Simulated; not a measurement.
# Sr2Ta: what a guessed cell relaxes into

Aim: relax a trial structure of Sr2Ta and see where it ends, then test the end with a random kick.

Method: DFT PBE, scalar-relativistic, plane waves, PAW.

### Step 1. The starting structure

It takes space group P6/mmm (No. 191, hexagonal). The conventional cell has a = 6.217 Å, b = 6.217 Å, c = 3.811 Å, α = 90.00°, β = 90.00°, γ = 120.00°. Sr (site symmetry -6m2) is surrounded by 5 Sr at 3.59 to 3.81 Å and 6 Ta at 4.06 Å. Ta (site symmetry 6/mmm) is surrounded by 2 Ta at 3.81 Å and 12 Sr at 4.06 Å.

Coordinates:

```cif
data_structure
_symmetry_space_group_name_H-M 'P6/mmm'
_symmetry_Int_Tables_number 191
_cell_length_a 6.2168
_cell_length_b 6.2168
_cell_length_c 3.8109
_cell_angle_alpha 90.000
_cell_angle_beta 90.000
_cell_angle_gamma 120.000
_cell_volume 127.55
loop_
_atom_site_label
_atom_site_type_symbol
_atom_site_symmetry_multiplicity
_atom_site_Wyckoff_symbol
_atom_site_fract_x
_atom_site_fract_y
_atom_site_fract_z
_atom_site_occupancy
Sr1 Sr 2 d 0.33333 0.66667 0.50000 1
Ta1 Ta 1 a 0.00000 0.00000 0.00000 1
```

A structure generator made this guess: ordered superstructure of omega (P6/mmm, No. 191). Its size is a rough estimate.

### Step 2. A first look at the guess

The input, input.yaml:

```yaml
crystal:
  lattice:
    - [6.21682324, 0.0, 0.0]
    - [-3.10841162, 5.38392686, 0.0]
    - [0.0, 0.0, 3.81091265]
  atoms:
    - { symbol: Sr, position: [0.33333333, 0.66666667, 0.5] }
    - { symbol: Sr, position: [0.66666667, 0.33333333, 0.5] }
    - { symbol: Ta, position: [0.0, 0.0, 0.0] }
basis:
  ecutwfc: 420
kpoints:
  mp_grid: { grid: [3, 3, 4] }
hamiltonian:
  xc: pbe
scf:
  occupations: { method: gaussian, width: 0.1 }
  lower_state_search: "off"
output:
  forces: true
  stress: true
  eigenvalues: true
```

The run is started by

```
> dft run input.yaml --threads 1 --pin off --max-ram 2048MiB --backend cpu --events-out ev --progress --plain --runs-dir out
```

Output, cut to the lines that bear on the results:

```text
[...]
SCF converged after 7 iterations
Free energy (F): -17016.346876 eV
[...]
E sigma→0 (E₀):  -17016.304583 eV
Entropy (-TS):   -0.084587 eV (-28.196 meV/atom)
Fermi energy:    6.588302 eV
[...]
--- Forces (eV/Å), atoms counted from 1 ---
  atom   1  Sr     0.00000000     0.00000000     0.00000000
  atom   2  Sr     0.00000000    -0.00000000    -0.00000000
  atom   3  Ta    -0.00000000     0.00000000    -0.00000000
[...]
--- Stress (GPa, compression-positive) ---
       -4.466913       0.000000       0.000000
       -0.000000      -4.466913      -0.000000
        0.000000      -0.000000      -8.364603
  P = ⅓ Tr σ = -5.7661 GPa (-57.661 kbar)
--- Band table (eV; the first three rows and the last of 9) ---
  k-point 0: bands = ["-62.1639", "-29.3971", "-29.3340", "-28.5611", "-28.5611", "-28.4870", "-11.5555", "-11.5555", "-11.2618", "-11.2127", "-11.2127", "-11.1860", "2.3223", "5.7335", "6.4239", "6.4239", "6.9470", "6.9470", "7.7654", "7.7654", "7.9352"]
[...]
```

Wall time 1 s (1 thread of Intel Xeon Platinum 8488C (Sapphire Rapids), shared host); peak memory 0.4 GiB.

Read-out: pressure -5.8 GPa, largest force 0.00 eV/Å, gap on this mesh none (metal). A guess like this is first relaxed loosely on the coarse mesh.

(Part 1 of 4 ends here.)
